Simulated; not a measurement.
**Mg7CuO8, 16 atoms: a single-point run on a GPU**

Wanted: the ground state of Mg7CuO8 in a cell of 16 atoms at the typed geometry; the run's time is noted too.

Method: DFT, PBE, NC default, scalar-relativistic, in a development build.

**1. The system as given**

Symmetry: Fm-3m, No. 225, cubic system. Conventional cell: a = 8.424 Å, b = 8.424 Å, c = 8.424 Å, α = 90.00°, β = 90.00°, γ = 90.00°. Around Cu (site symmetry m-3m) lie 6 O at 2.11 Å. O (site symmetry -43m) is surrounded by 6 Mg at 2.11 Å. Around Mg (site symmetry mmm) lie 6 O at 2.11 Å. Around O (site symmetry 4mm) lie 1 Cu at 2.11 Å and 5 Mg at 2.11 Å. Mg (site symmetry m-3m) is surrounded by 6 O at 2.11 Å.

Structure file:

```cif
data_structure
_symmetry_space_group_name_H-M 'P 1'
_symmetry_Int_Tables_number 1
_cell_length_a 5.9567
_cell_length_b 5.9567
_cell_length_c 5.9567
_cell_angle_alpha 60.000
_cell_angle_beta 60.000
_cell_angle_gamma 60.000
_cell_volume 149.45
loop_
_atom_site_label
_atom_site_type_symbol
_atom_site_fract_x
_atom_site_fract_y
_atom_site_fract_z
_atom_site_occupancy
Cu1 Cu 0.00000 0.00000 0.00000 1
O1 O 0.25000 0.25000 0.25000 1
Mg1 Mg 0.00000 0.00000 0.50000 1
O2 O 0.25000 0.25000 0.75000 1
Mg2 Mg 0.00000 0.50000 0.00000 1
O3 O 0.25000 0.75000 0.25000 1
Mg3 Mg 0.00000 0.50000 0.50000 1
O4 O 0.25000 0.75000 0.75000 1
Mg4 Mg 0.50000 0.00000 0.00000 1
O5 O 0.75000 0.25000 0.25000 1
Mg5 Mg 0.50000 0.00000 0.50000 1
O6 O 0.75000 0.25000 0.75000 1
Mg6 Mg 0.50000 0.50000 0.00000 1
O7 O 0.75000 0.75000 0.25000 1
Mg7 Mg 0.50000 0.50000 0.50000 1
O8 O 0.75000 0.75000 0.75000 1
```

**2. The run**

File input.yaml:

```yaml
crystal:
  lattice:
    - [0.0, 4.212, 4.212]
    - [4.212, 0.0, 4.212]
    - [4.212, 4.212, 0.0]
  atoms:
    - { symbol: Cu, position: [0.0, 0.0, 0.0], spin: 1.0 }
    - { symbol: O, position: [0.25, 0.25, 0.25] }
    - { symbol: Mg, position: [0.0, 0.0, 0.5] }
    - { symbol: O, position: [0.25, 0.25, 0.75] }
    - { symbol: Mg, position: [0.0, 0.5, 0.0] }
    - { symbol: O, position: [0.25, 0.75, 0.25] }
    - { symbol: Mg, position: [0.0, 0.5, 0.5] }
    - { symbol: O, position: [0.25, 0.75, 0.75] }
    - { symbol: Mg, position: [0.5, 0.0, 0.0] }
    - { symbol: O, position: [0.75, 0.25, 0.25] }
    - { symbol: Mg, position: [0.5, 0.0, 0.5] }
    - { symbol: O, position: [0.75, 0.25, 0.75] }
    - { symbol: Mg, position: [0.5, 0.5, 0.0] }
    - { symbol: O, position: [0.75, 0.75, 0.25] }
    - { symbol: Mg, position: [0.5, 0.5, 0.5] }
    - { symbol: O, position: [0.75, 0.75, 0.75] }
kpoints:
  mp_grid: { grid: [1, 1, 1], shift: [0, 0, 0] }
hamiltonian:
  xc: pbe
  pseudopotentials: { kind: nc }
magnetization:
  spin_polarized: true
scf:
  occupations: { method: fermi_dirac, width: "0.01 eV" }
output:
  dos: {}
```

On the command line:

```sh
> dft run input.yaml --threads 8 --max-ram=40GiB --events-out ev
```

The run wrote its events to ev, one JSON record a line, each with the seconds since the start. Shown abridged and rounded, without the events on hardware, phases and memory, routine notices, empty fields, tables of k points and occupations, and bookkeeping fields. The stream was stored slimmed: long arrays are kept only as their count, sum of squares and largest size, and of events that repeat many times not all were kept.

ev:

```text
{"event":"step_started","wall_s":0.027,"data":{"kind":"scf"}}
{"event":"scf_started","wall_s":0.260,"data":{"index":0,"role":"production"}}
{"event":"scf_iter","wall_s":0.510,"data":{"iter":1,"output_side_evaluated":false,"harris_foulkes_ev":-20204.954254,"e_count_term_ev":0.0,"delta":0.05707,"dr2_ev":7.536538,"dr2_mag_ev":0.599975,"dr2_mag_gated":true,"dr2_onsite_gated":false,"dr2_pauli_tau_gated":false,"ethr_ev":0.005447,"mixer_reset":false,"mag_mub":1.0,"minority_exchange_residual_ev":0.0,"beta_mag":0.3,"m_abs_mub":1.02081}}
{"event":"scf_iter","wall_s":0.560,"data":{"iter":2,"output_side_evaluated":false,"harris_foulkes_ev":-20203.626171,"e_count_term_ev":0.0,"abs_delta_harris_foulkes_plus_count_term_ev":1.328083,"delta":0.03987,"dr2_ev":3.943494,"dr2_mag_ev":0.312795,"dr2_mag_gated":true,"dr2_onsite_gated":false,"dr2_pauli_tau_gated":false,"band_drift_ev":0.790824,"ethr_ev":0.005447,"mixer_reset":false,"mag_mub":1.0,"minority_exchange_residual_ev":0.0,"beta_mag":0.3,"m_abs_mub":1.031122}}
{"event":"scf_iter","wall_s":0.620,"data":{"iter":3,"output_side_evaluated":false,"harris_foulkes_ev":-20202.649266,"e_count_term_ev":0.0,"abs_delta_harris_foulkes_plus_count_term_ev":0.976905,"delta":0.01828,"dr2_ev":0.402533,"dr2_mag_ev":0.177347,"dr2_mag_gated":true,"dr2_onsite_gated":false,"dr2_pauli_tau_gated":false,"band_drift_ev":1.88654,"ethr_ev":0.002878,"mixer_reset":false,"mag_mub":1.0,"minority_exchange_residual_ev":0.0,"beta_mag":0.3,"m_abs_mub":1.039382,"period2_ratio":1.735633}}
{"event":"scf_iter","wall_s":0.666,"data":{"iter":4,"output_side_evaluated":false,"harris_foulkes_ev":-20202.690896,"e_count_term_ev":0.0,"abs_delta_harris_foulkes_plus_count_term_ev":0.04163,"delta":0.01306,"dr2_ev":0.240683,"dr2_mag_ev":0.06863,"dr2_mag_gated":true,"dr2_onsite_gated":false,"dr2_pauli_tau_gated":false,"band_drift_ev":0.172119,"ethr_ev":0.0002938,"mixer_reset":false,"mag_mub":1.0,"minority_exchange_residual_ev":0.0,"beta_mag":0.65,"m_abs_mub":1.050859,"period2_ratio":1.013767}}
{"event":"scf_iter","wall_s":0.769,"data":{"iter":5,"output_side_evaluated":false,"harris_foulkes_ev":-20202.748404,"e_count_term_ev":0.0,"abs_delta_harris_foulkes_plus_count_term_ev":0.05751,"delta":0.00217,"dr2_ev":0.01806,"dr2_mag_ev":0.0001592,"dr2_mag_gated":true,"dr2_onsite_gated":false,"dr2_pauli_tau_gated":false,"band_drift_ev":0.218601,"ethr_ev":1.307e-05,"mixer_reset":false,"mag_mub":1.0,"minority_exchange_residual_ev":0.0,"beta_mag":0.727511,"m_abs_mub":1.081805,"period2_ratio":1.612364}}
{"event":"scf_iter","wall_s":0.836,"data":{"iter":6,"output_side_evaluated":false,"harris_foulkes_ev":-20202.752194,"e_count_term_ev":0.0,"abs_delta_harris_foulkes_plus_count_term_ev":0.00379,"delta":0.001646,"dr2_ev":0.006515,"dr2_mag_ev":0.000483,"dr2_mag_gated":true,"dr2_onsite_gated":false,"dr2_pauli_tau_gated":false,"band_drift_ev":0.133766,"ethr_ev":1.307e-05,"mixer_reset":false,"mag_mub":1.0,"minority_exchange_residual_ev":0.0,"beta_mag":0.718616,"m_abs_mub":1.083364,"period2_ratio":0.914629}}
{"event":"scf_iter","wall_s":0.894,"data":{"iter":7,"output_side_evaluated":false,"harris_foulkes_ev":-20202.752488,"e_count_term_ev":0.0,"abs_delta_harris_foulkes_plus_count_term_ev":0.0002937,"delta":0.0004255,"dr2_ev":0.001291,"dr2_mag_ev":6.331e-06,"dr2_mag_gated":true,"dr2_onsite_gated":false,"dr2_pauli_tau_gated":false,"band_drift_ev":0.08902,"ethr_ev":4.755e-06,"mixer_reset":false,"mag_mub":1.0,"minority_exchange_residual_ev":0.0,"beta_mag":0.859308,"m_abs_mub":1.085717,"period2_ratio":0.529626}}
{"event":"scf_iter","wall_s":0.958,"data":{"iter":8,"output_side_evaluated":false,"harris_foulkes_ev":-20202.752457,"e_count_term_ev":0.0,"abs_delta_harris_foulkes_plus_count_term_ev":3.061e-05,"delta":0.0002266,"dr2_ev":0.0003036,"dr2_mag_ev":1.646e-06,"dr2_mag_gated":true,"dr2_onsite_gated":false,"dr2_pauli_tau_gated":false,"band_drift_ev":0.02587,"ethr_ev":9.425e-07,"mixer_reset":false,"mag_mub":1.0,"minority_exchange_residual_ev":0.0,"beta_mag":0.929654,"m_abs_mub":1.086407,"period2_ratio":0.944296}}
{"event":"scf_iter","wall_s":1.014,"data":{"iter":9,"output_side_evaluated":false,"harris_foulkes_ev":-20202.752364,"e_count_term_ev":0.0,"abs_delta_harris_foulkes_plus_count_term_ev":9.282e-05,"delta":9.154e-05,"dr2_ev":6.914e-05,"dr2_mag_ev":1.12e-07,"dr2_mag_gated":true,"dr2_onsite_gated":false,"dr2_pauli_tau_gated":false,"band_drift_ev":0.01481,"ethr_ev":2.216e-07,"mixer_reset":false,"mag_mub":1.0,"minority_exchange_residual_ev":0.0,"beta_mag":0.964827,"m_abs_mub":1.086419,"period2_ratio":0.706428}}
{"event":"scf_iter","wall_s":1.075,"data":{"iter":10,"output_side_evaluated":false,"harris_foulkes_ev":-20202.752356,"e_count_term_ev":0.0,"abs_delta_harris_foulkes_plus_count_term_ev":8.717e-06,"delta":6.743e-05,"dr2_ev":1.435e-05,"dr2_mag_ev":2.814e-07,"dr2_mag_gated":true,"dr2_onsite_gated":false,"dr2_pauli_tau_gated":false,"band_drift_ev":0.009429,"ethr_ev":5.047e-08,"mixer_reset":false,"mag_mub":1.0,"minority_exchange_residual_ev":0.0,"beta_mag":0.888001,"m_abs_mub":1.086218,"period2_ratio":0.638167}}
{"event":"scf_iter","wall_s":1.128,"data":{"iter":11,"output_side_evaluated":false,"harris_foulkes_ev":-20202.752354,"e_count_term_ev":0.0,"abs_delta_harris_foulkes_plus_count_term_ev":1.997e-06,"delta":2.756e-05,"dr2_ev":1.56e-06,"dr2_mag_ev":1.785e-07,"dr2_mag_gated":true,"dr2_onsite_gated":false,"dr2_pauli_tau_gated":false,"band_drift_ev":0.003795,"ethr_ev":1.048e-08,"mixer_reset":false,"mag_mub":1.0,"minority_exchange_residual_ev":0.0,"beta_mag":0.944001,"m_abs_mub":1.086185,"period2_ratio":0.436327}}
{"event":"scf_iter","wall_s":1.181,"data":{"iter":12,"output_side_evaluated":false,"harris_foulkes_ev":-20202.752354,"e_count_term_ev":0.0,"abs_delta_harris_foulkes_plus_count_term_ev":2.73e-07,"delta":3.288e-06,"dr2_ev":1.323e-07,"dr2_mag_ev":5.584e-10,"dr2_mag_gated":true,"dr2_onsite_gated":false,"dr2_pauli_tau_gated":false,"band_drift_ev":0.00118,"ethr_ev":1.139e-09,"mixer_reset":false,"mag_mub":1.0,"minority_exchange_residual_ev":0.0,"beta_mag":0.972,"m_abs_mub":1.086199,"period2_ratio":0.857431}}
{"event":"scf_iter","wall_s":1.348,"data":{"iter":13,"free_energy_ev":-20202.752354,"output_side_evaluated":true,"harris_foulkes_ev":-20202.752354,"e_count_term_ev":0.0,"abs_delta_harris_foulkes_plus_count_term_ev":1.719e-08,"delta":1.538e-06,"dr2_ev":1.252e-08,"dr2_mag_ev":5.26e-10,"dr2_mag_gated":true,"dr2_onsite_gated":false,"dr2_pauli_tau_gated":false,"band_drift_ev":0.0005862,"ethr_ev":9.653e-11,"mixer_reset":false,"mag_mub":1.0,"minority_exchange_residual_ev":0.0,"m_abs_mub":1.086209}}
{"event":"scf_done","wall_s":1.348,"data":{"n_iterations":13,"n_hpsi":6437,"n_hpsi_bands":637,"free_energy_ev":-20202.752354,"lagrangian_ev":-20202.752354,"components":{"e_band":-2449.383391,"e_kinetic":11486.835003,"e_local":-17056.761317,"e_nonlocal":-5197.633048,"e_hartree":6009.659412,"e_xc":-3200.478896,"e_vxc":-3701.142849,"e_exx":0.0,"e_hubbard":0.0,"e_vhub":0.0,"e_paw":0.0,"e_vpaw":0.0,"e_vtau":0.0,"e_constraint_dc":0.0,"e_ewald":-12244.359644,"e_disp":0.0,"e_smearing":-0.01386,"e_veff_alias":6.548e-11,"e_penalty":0.0},"n_electrons":137.0,"spin_occupation_sums":[69.0,68.0],"spin_contamination":0.0008815,"fermi_energy_ev":10.842806,"magnetization_mub":1.0,"absolute_magnetization_mub":1.086209,"site_moments_mub":[0.56021,-0.001364,-0.0005461,0.07261,-0.0005461,0.07261,-0.0005461,0.07261,-0.0005461,0.07261,-0.0005461,0.07261,-0.0005461,0.07261,0.004248,-0.001364],"missing_band_search":"by_band_table","post_processed":false,"stopped_at_budget":false,"ns_held":false,"mixing_algorithm":"MSR1","dielectric_reading":{"verdict":"not_negative","readings":[{"re":0.929217,"abs_im":0.0,"n_memories":7},{"re":0.92443,"abs_im":0.0,"n_memories":7},{"re":0.937315,"abs_im":0.0,"n_memories":7},{"re":0.938745,"abs_im":0.00827,"n_memories":7}],"read_at":"this_close"}}}
{"event":"finished","wall_s":1.371,"data":{"n_iterations":13,"converged":true,"free_energy_ev":-20202.752354,"memory":{"peak_rss_gib":1.357117}}}
{"event":"device_alloc_peak","wall_s":1.400,"data":{"alloc_peak_gib":[2.501355]}}
{"event":"step_finished","wall_s":1.400,"data":{"kind":"scf"}}
```

It took 2.1 s on 1 × NVIDIA GB300 with 8 threads of Arm Neoverse V2 (Grace), shared host; peak host memory 1.4 GiB. Peak allocation on the GPU: 2.5 GiB.

**3. Derived from the events**

Residual in the first SCF:

pass, log10 dr2 and a bar:
```
        1        0.9 ##############################
        2        0.6 #############################
        3       -0.4 ##########################
        4       -0.6 #########################
        5       -1.7 #####################
        6       -2.2 ####################
        7       -2.9 #################
        8       -3.5 ###############
        9       -4.2 #############
       10       -4.8 ##########
       11       -5.8 #######
       12       -6.9 ###
       13       -7.9
```

Time by stage:

| stage | seconds | share (%) |
| --- | --- | --- |
| start-up | 0.26 | 19 |
| first SCF | 1.1 | 78 |
| all after it | 0.052 | 4 |

**4. Results**

```
                        quantity                                                                            value
  time per pass of the first SCF                                                                          0.084 s
                     free energy                                              -20202.7524 eV (-1262.6720 eV/atom)
            electrons solved for                                                                              137
               SCF passes in all                                                                               13
total and absolute magnetisation                                                                    1.00, 1.09 μB
                    site moments                                 Cu +0.56, O -0.00 to +0.07, Mg -0.00 to +0.00 μB
                       wall time  2.1 s (1 × NVIDIA GB300 with 8 threads of Arm Neoverse V2 (Grace), shared host)
```

Of the time up to the last event, 78 % went to the first SCF. The state found has moments that add up almost wholly. Another start could end lower. With one magnetic atom in the cell no antiparallel order can form. With sampling this coarse (it equals a supercell 5 Å thick at its thinnest) the numbers aren't converged for the crystal.
